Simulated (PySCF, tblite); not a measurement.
# C₆H₁₀BrFSi: geometry, infrared bands and NMR shifts

What infrared bands and NMR shifts should C₆H₁₀BrFSi (`C=C(C)[SiH2][C@@H]1C[C@]1(F)Br`) show?

Computed with tblite 0.8.0 and PySCF 2.14.0, with density-fitted response routines of our own, on a single molecule in the gas phase. Atoms are numbered from 0 throughout.

## Step 1: The starting structure

19 atoms, charge 0, multiplicity 1; geometry from: force field or distance geometry start.

Bonds of the start (Å): C0–C1 1.33, C1–C2 1.51, C1–Si3 1.87, Si3–C4 1.85, C4–C5 1.50, C5–C6 1.51, C6–F7 1.39, C6–Br8 1.91, C6–C4 1.49, C0–H9 1.10, C0–H10 1.08, C2–H11 1.09, C2–H12 1.10, C2–H13 1.10, Si3–H14 1.48, Si3–H15 1.50, C4–H16 1.09, C5–H17 1.09, C5–H18 1.08.

## Step 2: Relaxing the molecule with GFN2-xTB

The job: settings as JSON, then the geometry in Å.

```
{"job": {"kind": "relax", "xc": "GFN2-xTB", "basis": "xTB"}, "charge": 0, "multiplicity": 1}
C     -2.199600     0.744100    -0.776900
C     -1.624100    -0.044600     0.124500
C     -2.147200    -0.190300     1.536800
Si    -0.091500    -1.047600    -0.252700
C      1.271900     0.008500    -0.911100
C      2.700600    -0.344000    -0.627500
C      2.106500     0.927100    -0.080200
F      2.525600     2.091900    -0.715300
Br     1.970900     1.076600     1.816900
H     -3.101300     1.321500    -0.525400
H     -1.837100     0.854300    -1.792500
H     -1.419900     0.133900     2.275000
H     -2.440100    -1.223400     1.756800
H     -3.048400     0.425100     1.681300
H     -0.445000    -2.079500    -1.246600
H      0.348300    -1.763700     0.993800
H      1.050600     0.374300    -1.912700
H      2.938500    -1.151300     0.065400
H      3.431500    -0.232000    -1.417000
```

On the command line:

```
> OMP_NUM_THREADS=1 python probes_run.py task.json out
```

This one command runs all jobs of the session in turn.

Standard output:

```text
step      E/eV     max force
  0    -773.34609    1.697
  1    -773.43557    0.704
  2    -773.47336    0.349
  3    -773.48742    0.340
  4    -773.50401    0.281
  5    -773.51110    0.194
  6    -773.51466    0.140
  7    -773.51697    0.140
  8    -773.51957    0.135
  9    -773.52228    0.141
 10    -773.52480    0.142
 11    -773.52681    0.113
 12    -773.52851    0.099
 13    -773.53014    0.099
 14    -773.53180    0.129
 15    -773.53326    0.105
 16    -773.53437    0.079
 17    -773.53530    0.097
 18    -773.53621    0.085
 19    -773.53707    0.063
 20    -773.53770    0.051
 21    -773.53811    0.042
 22    -773.53841    0.038
 23    -773.53871    0.035
 24    -773.53901    0.042
 25    -773.53927    0.047
 26    -773.53948    0.034
 27    -773.53970    0.035
 28    -773.53996    0.036
 29    -773.54025    0.042
 30    -773.54055    0.046
 31    -773.54085    0.040
 32    -773.54116    0.043
 33    -773.54147    0.040
 34    -773.54180    0.038
 35    -773.54212    0.039
 36    -773.54240    0.037
 37    -773.54264    0.039
 38    -773.54287    0.043
 39    -773.54312    0.044
 40    -773.54344    0.044
 41    -773.54387    0.055
 42    -773.54439    0.072
 43    -773.54492    0.074
 44    -773.54536    0.051
 45    -773.54572    0.044
 46    -773.54604    0.039
 47    -773.54633    0.060
 48    -773.54661    0.059
 49    -773.54688    0.040
 50    -773.54713    0.032
 51    -773.54734    0.029
 52    -773.54750    0.030
 53    -773.54765    0.030
 54    -773.54778    0.028
 55    -773.54790    0.022
 56    -773.54799    0.021
 57    -773.54804    0.016
 58    -773.54809    0.020
 59    -773.54814    0.018
 60    -773.54820    0.021
 61    -773.54825    0.018
 62    -773.54832    0.018
 63    -773.54840    0.027
 64    -773.54852    0.035
 65    -773.54865    0.039
 66    -773.54877    0.027
 67    -773.54889    0.033
 68    -773.54902    0.038
 69    -773.54915    0.034
 70    -773.54927    0.024
 71    -773.54938    0.023
 72    -773.54950    0.030
 73    -773.54966    0.041
 74    -773.54986    0.042
 75    -773.55006    0.030
 76    -773.55021    0.030
 77    -773.55037    0.034
 78    -773.55058    0.039
 79    -773.55084    0.043
 80    -773.55113    0.042
 81    -773.55143    0.041
 82    -773.55175    0.050
 83    -773.55211    0.064
 84    -773.55247    0.051
 85    -773.55272    0.038
 86    -773.55289    0.032
 87    -773.55304    0.032
 88    -773.55331    0.040
 89    -773.55355    0.035
 90    -773.55375    0.034
 91    -773.55391    0.028
 92    -773.55410    0.042
 93    -773.55436    0.044
 94    -773.55468    0.039
 95    -773.55495    0.031
 96    -773.55512    0.026
 97    -773.55521    0.028
 98    -773.55528    0.021
 99    -773.55535    0.019
100    -773.55543    0.017
101    -773.55547    0.019
102    -773.55552    0.015
103    -773.55557    0.018
104    -773.55564    0.026
105    -773.55571    0.023
106    -773.55576    0.017
107    -773.55580    0.015
108    -773.55585    0.020
109    -773.55592    0.031
110    -773.55603    0.040
111    -773.55618    0.031
112    -773.55633    0.034
113    -773.55650    0.034
114    -773.55671    0.036
115    -773.55696    0.039
116    -773.55719    0.040
117    -773.55737    0.044
118    -773.55758    0.050
119    -773.55789    0.055
120    -773.55832    0.063
121    -773.55868    0.050
122    -773.55893    0.037
123    -773.55914    0.047
124    -773.55946    0.054
125    -773.55995    0.045
126    -773.56061    0.061
127    -773.56132    0.068
128    -773.56192    0.093
129    -773.56200    0.136
130    -773.56302    0.075
131    -773.56349    0.035
132    -773.56448    0.079
133    -773.56490    0.054
134    -773.56587    0.054
135    -773.56658    0.053
136    -773.56711    0.063
137    -773.56541    0.158
138    -773.56786    0.074
139    -773.56823    0.041
140    -773.56952    0.055
141    -773.56987    0.072
142    -773.57043    0.081
143    -773.57075    0.035
144    -773.57099    0.026
145    -773.57111    0.039
146    -773.57118    0.029
147    -773.57123    0.021
148    -773.57128    0.019
149    -773.57132    0.016
150    -773.57137    0.023
151    -773.57141    0.018
152    -773.57146    0.018
153    -773.57156    0.025
154    -773.57171    0.026
155    -773.57191    0.032
156    -773.57213    0.031
157    -773.57231    0.032
158    -773.57243    0.030
159    -773.57252    0.029
160    -773.57262    0.022
161    -773.57272    0.025
162    -773.57279    0.023
163    -773.57286    0.017
164    -773.57292    0.018
165    -773.57302    0.021
166    -773.57314    0.038
167    -773.57327    0.039
168    -773.57335    0.026
169    -773.57338    0.020
170    -773.57341    0.012
171    -773.57343    0.009
```

Along the way: (not every step is listed)

```csv
step,energy from step 0 (eV),largest force (eV/Å)
0,0.0000,1.6974
1,-0.0895,0.7043
2,-0.1273,0.3491
3,-0.1413,0.3398
4,-0.1579,0.2805
5,-0.1650,0.1938
6,-0.1686,0.1398
7,-0.1709,0.1404
8,-0.1735,0.1354
23,-0.1926,0.0355
38,-0.1968,0.0428
53,-0.2016,0.0296
68,-0.2029,0.0383
83,-0.2060,0.0641
98,-0.2092,0.0210
113,-0.2104,0.0343
128,-0.2158,0.0926
143,-0.2247,0.0347
158,-0.2263,0.0302
166,-0.2270,0.0380
167,-0.2272,0.0389
168,-0.2273,0.0265
169,-0.2273,0.0201
170,-0.2273,0.0124
171,-0.2273,0.0094
```

Distances of close pairs at the start and the end, largest changes first:

```csv
bond,before (Å),after (Å),change (Å)
Si3–C4,1.846,1.892,+0.046
Si3–H15,1.503,1.466,-0.037
C6–F7,1.391,1.356,-0.035
C6–Br8,1.908,1.930,+0.022
C5–C6,1.506,1.484,-0.022
C0–H9,1.100,1.080,-0.020
C4–C5,1.499,1.514,+0.016
C1–Si3,1.870,1.886,+0.016
```

The next job starts from the end point, and lists it.

## Step 3: Infrared spectrum with GFN2-xTB

The job: settings as JSON, then the geometry in Å.

```
{"job": {"kind": "ir", "xc": "GFN2-xTB", "basis": "xTB"}, "charge": 0, "multiplicity": 1}
C     -1.689481     1.187482    -0.223100
C     -1.520444     0.009930     0.366151
C     -2.558024    -0.553472     1.289159
Si     0.000742    -1.075389     0.113537
C      1.237816    -0.200667    -1.019118
C      2.724946    -0.314253    -0.757190
C      2.011542     0.968386    -0.536651
F      2.252530     1.998124    -1.386011
Br     1.773889     1.660931     1.248784
H     -2.575311     1.783637    -0.062979
H     -0.955932     1.614863    -0.885805
H     -2.149546    -0.644364     2.294269
H     -2.848074    -1.550720     0.962881
H     -3.442713     0.078137     1.326593
H     -0.349298    -2.326424    -0.572919
H      0.656029    -1.382804     1.388785
H      0.962594    -0.139782    -2.065744
H      3.054810    -0.868730     0.108570
H      3.404121    -0.364116    -1.596675
```

Standard output:

```text
mode    cm-1     km/mol
  1      24.7      0.26
  2      47.7      0.18
  3      68.3      0.20
  4     112.0      1.23
  5     135.8      0.72
  6     176.5      2.64
  7     238.5      1.10
  8     290.7     11.12
  9     296.6     10.74
 10     318.7      0.62
 11     343.5      7.34
 12     390.4      3.33
 13     427.6     15.21
 14     479.6      5.24
 15     517.0     96.44
 16     582.9      1.16
 17     646.3     15.00
 18     682.6      6.72
 19     693.2     94.07
 20     742.4    230.43
 21     789.2    191.49
 22     842.3     61.16
 23     914.4     17.54
 24     922.3     35.29
 25     962.8      4.35
 26     984.1     29.87
 27    1009.8     41.42
 28    1013.6     13.44
 29    1040.5      0.16
 30    1051.2     15.54
 31    1080.8     12.49
 32    1142.1     53.71
 33    1216.1      5.66
 34    1219.6      7.06
 35    1374.4     66.21
 36    1399.9      4.82
 37    1423.5      2.57
 38    1451.0     40.21
 39    1479.1      8.12
 40    1488.2      2.85
 41    1678.8      8.47
 42    2224.6    437.02
 43    2251.6    173.85
 44    3009.5     28.96
 45    3023.3     20.25
 46    3031.3     26.24
 47    3037.6     13.69
 48    3076.6     32.37
 49    3078.6      5.39
 50    3094.4     13.45
 51    3112.9     38.86
```

Which atoms move in the most intense modes:

```csv
cm⁻¹,km/mol,atoms
517,96.4,"H14 27 %, C1 20 %, H15 20 %, Si3 15 %"
693,94.1,"H15 26 %, C4 21 %, H14 16 %"
742,230.4,"Si3 34 %, H14 21 %, H15 15 %"
789,191.5,"H15 52 %, H14 42 %"
842,61.2,"F7 25 %, C6 22 %, H17 18 %, C4 14 %"
1374,66.2,"C6 31 %, C4 25 %, H17 18 %, H18 18 %"
2225,437.0,H14 89 %
2252,173.8,H15 90 %
```

## Step 4: NMR shieldings: PBE0/pcSseg-1

The job, as its differences from that of step 3:

```diff
@@ -1,2 +1,2 @@
-{"job": {"kind": "ir", "xc": "GFN2-xTB", "basis": "xTB"}, "charge": 0, "multiplicity": 1}
+{"job": {"kind": "nmr", "xc": "PBE0", "basis": "pcSseg-1"}, "charge": 0, "multiplicity": 1}
 C     -1.689481     1.187482    -0.223100
```

Level: GIAO PBE0/pcSseg-1 NMR shielding, non-relativistic, gas phase.

Standard output:

```text
coarse grid: 74848 points
cycle   1  E = -3196.8785516391  dE = -6.186e-02  |g| = 9.121e-01  |ddm| = 4.064e+00
cycle   2  E = -3196.8282504367  dE =  5.030e-02  |g| = 9.034e-01  |ddm| = 1.045e+00
cycle   3  E = -3196.9599957363  dE = -1.317e-01  |g| = 2.232e-01  |ddm| = 7.366e-01
cycle   4  E = -3196.9680610991  dE = -8.065e-03  |g| = 6.373e-02  |ddm| = 1.798e-01
cycle   5  E = -3196.9688117452  dE = -7.506e-04  |g| = 1.238e-02  |ddm| = 6.525e-02
cycle   6  E = -3196.9688515962  dE = -3.985e-05  |g| = 3.309e-03  |ddm| = 1.693e-02
cycle   7  E = -3196.9688540202  dE = -2.424e-06  |g| = 1.363e-03  |ddm| = 4.304e-03
final grid: 157576 points
cycle   8  E = -3196.9689602841  dE =  7.494e-07  |g| = 2.264e-03  |ddm| = 3.687e-03
cycle   9  E = -3196.9689576084  dE =  2.676e-06  |g| = 3.950e-03  |ddm| = 5.138e-03
cycle  10  E = -3196.9689615546  dE = -3.946e-06  |g| = 2.341e-04  |ddm| = 3.297e-03
cycle  11  E = -3196.9689615679  dE = -1.326e-08  |g| = 2.427e-05  |ddm| = 2.017e-04
cycle  12  E = -3196.9689615679  dE = -8.367e-11  |g| = 7.600e-06  |ddm| = 2.406e-05
converged SCF energy = -3196.9689615679

GIAO shielding tensors (ppm)
atom      isotropic    diamagn.    paramagn.     s11        s22        s33       span
  0 C       48.826     254.792    -205.966    -66.409     63.745    149.141    215.550
  1 C       39.477     263.506    -224.028    -72.439     16.370    174.501    246.940
  2 C      159.770     245.260     -85.490    145.571    146.267    187.473     41.902
  3 Si     387.649     881.977    -494.328    332.699    387.967    442.281    109.582
  4 C      172.198     254.143     -81.945    131.938    182.761    201.896     69.957
  5 C      163.341     257.628     -94.287    127.209    165.619    197.196     69.987
  6 C       78.475     242.344    -163.869     40.630     61.855    132.941     92.311
  7 F      312.052     471.126    -159.074    183.670    291.811    460.676    277.006
  8 Br    1989.535    3124.157   -1134.622   1164.968   1901.242   2902.394   1737.426
  9 H       25.350      31.224      -5.874     22.444     25.171     28.436      5.992
 10 H       25.619      34.454      -8.835     21.795     25.347     29.716      7.921
 11 H       29.617      28.516       1.101     25.529     28.719     34.603      9.074
 12 H       29.744      27.930       1.814     25.324     28.557     35.352     10.028
 13 H       29.617      28.308       1.309     25.780     27.964     35.108      9.328
 14 H       27.165      29.955      -2.790     23.191     25.597     32.708      9.516
 15 H       27.744      30.475      -2.731     24.184     27.585     31.464      7.280
 16 H       30.470      32.074      -1.604     24.989     27.405     39.016     14.027
 17 H       30.651      31.439      -0.788     25.178     29.026     37.748     12.570
 18 H       29.896      30.134      -0.238     24.838     26.318     38.532     13.694
```

Run time: 2.5 min. Hardware: 1 thread of Intel Xeon at 2.50GHz, shared host; peak memory 1 GiB.

The references, computed at this level on geometries of the same kind, shield at (ppm): 1H TMS 31.72, 13C TMS 186.9, 29Si TMS 349.2, 19F CFCl3 170.9, 79Br HBr 2622. Their shielding less the atom's gives the shift. The references are single molecules in the gas phase, so shifts against H2O, NH3, PH3, H3PO4 or CFCl3 are not on the usual liquid scales and can be off by tens of ppm. Atoms listed in one row are averaged.

```csv
atoms,environment,σ (ppm),δ (ppm),δ scaled to CDCl3
C1,fully substituted alkene carbon,39.5,147.4,142.0
C0,terminal =CH2 carbon,48.8,138.1,132.9
C6,three-membered-ring carbon bearing a halogen,78.5,108.4,89.1
C2,allylic methyl carbon,159.8,27.2,24.6
C5,three-membered-ring carbon,163.3,23.6,21.1
C4,three-membered-ring carbon,172.2,14.7,12.5
H9,hydrogen on a terminal =CH2 carbon,25.35,6.37,6.11
H10,hydrogen on a terminal =CH2 carbon,25.62,6.10,5.85
H14,hydrogen on a silicon bonded to 2 C,27.17,4.55,–
H15,hydrogen on a silicon bonded to 2 C,27.74,3.97,–
"H11, H12, H13",hydrogen on an allylic methyl carbon,29.66,2.06,2.05
H18,hydrogen on a three-membered-ring carbon,29.90,1.82,1.82
H16,hydrogen on a three-membered-ring carbon,30.47,1.25,1.28
H17,hydrogen on a three-membered-ring carbon,30.65,1.07,1.11
Si3,"silicon bonded to 2 C, 2 H",387.6,-38.5,–
F7,fluorine on an sp3 carbon,312.1,-141.1,–
Br8,bromine bonded to C,1990,633,–
```

The scaled column applies a straight-line fit of computed shieldings to shifts measured in CDCl3, with any fitted terms for Cl, Br or S neighbours, and one for carbons that bear F (root-mean-square error 0.16 ppm for H, 1.9 ppm for C).

Charges from the same density, by scheme (e):

```csv
atoms,Mulliken,IAO,Hirshfeld,ESP fit
C0,-0.08,-0.30,-0.10,-0.59
C1,-0.60,-0.24,-0.08,0.18
C2,-0.19,-0.42,-0.12,-0.46
Si3,0.79,0.75,0.32,0.28
C4,-0.51,-0.43,-0.14,-0.23
C5,-0.13,-0.29,-0.10,-0.25
C6,0.20,0.25,0.09,0.02
F7,-0.27,-0.28,-0.09,-0.12
Br8,-0.12,-0.02,-0.01,-0.04
```

Mayer bond orders: C0–C1 1.98, C1–C2 1.05, C1–Si3 0.85, Si3–C4 0.83, C4–C5 0.91, C5–C6 0.94, C6–F7 0.94, C6–Br8 1.00, C6–C4 0.92.

Ring of atoms C4, C5, C6: NICS(0) -37.7, NICS(1) -7.2, NICS(1)zz -16.2 ppm (means of both faces; NICS(1) differs between them: -8.2 and -6.2).

In rings of three or four atoms NICS is ruled by the nearby σ bonds, so it says little on aromaticity.

## Step 5: Outcome

| quantity | value |
| --- | --- |
| strongest single infrared mode (GFN2-xTB) | 2225 cm⁻¹, 437 km/mol |
| zero-point energy (GFN2-xTB) | 86.7 kcal/mol |
| 13C shifts against TMS (PBE0/pcSseg-1) | 147.4, 138.1, 108.4, 27.2, 23.6, 14.7 ppm |
| 1H shifts against TMS (PBE0/pcSseg-1, means over atoms taken as alike) | 6.37, 6.10, 4.55, 3.97, 2.06, 1.82, 1.25, 1.07 ppm |
| 29Si shifts against TMS (PBE0/pcSseg-1) | -38.5 ppm |
| 19F shifts against CFCl3 (PBE0/pcSseg-1) | -141.1 ppm |
| 79Br shifts against HBr (PBE0/pcSseg-1) | 633 ppm |

What this shows: Relaxing lowered the energy by 0.227 eV in 171 steps; the close pair that moved most is Si3–C4, from 1.846 to 1.892 Å. All 51 modes are real, so the xTB geometry is a minimum. The strongest single mode, at 2225 cm⁻¹, moves mainly H14. Unscaled tight-binding wavenumbers are off by several per cent, some by more. Its intensities can rank the bands wrongly. C6 stands next to heavy halogen, whose spin-orbit shielding this run leaves out, so the computed shift lies too far downfield, most of all for carbon beside Br or I. C1 (fully substituted alkene carbon) lies farthest downfield among carbon, at 147.4 ppm; the olefinic region. At PBE0/pcSseg-1: The widest tensor belongs to Br8: span 1737 ppm, with a paramagnetic part of -1135 ppm. Spin-orbit coupling is left out, which matters for shieldings and couplings at and beside the heavy atoms.
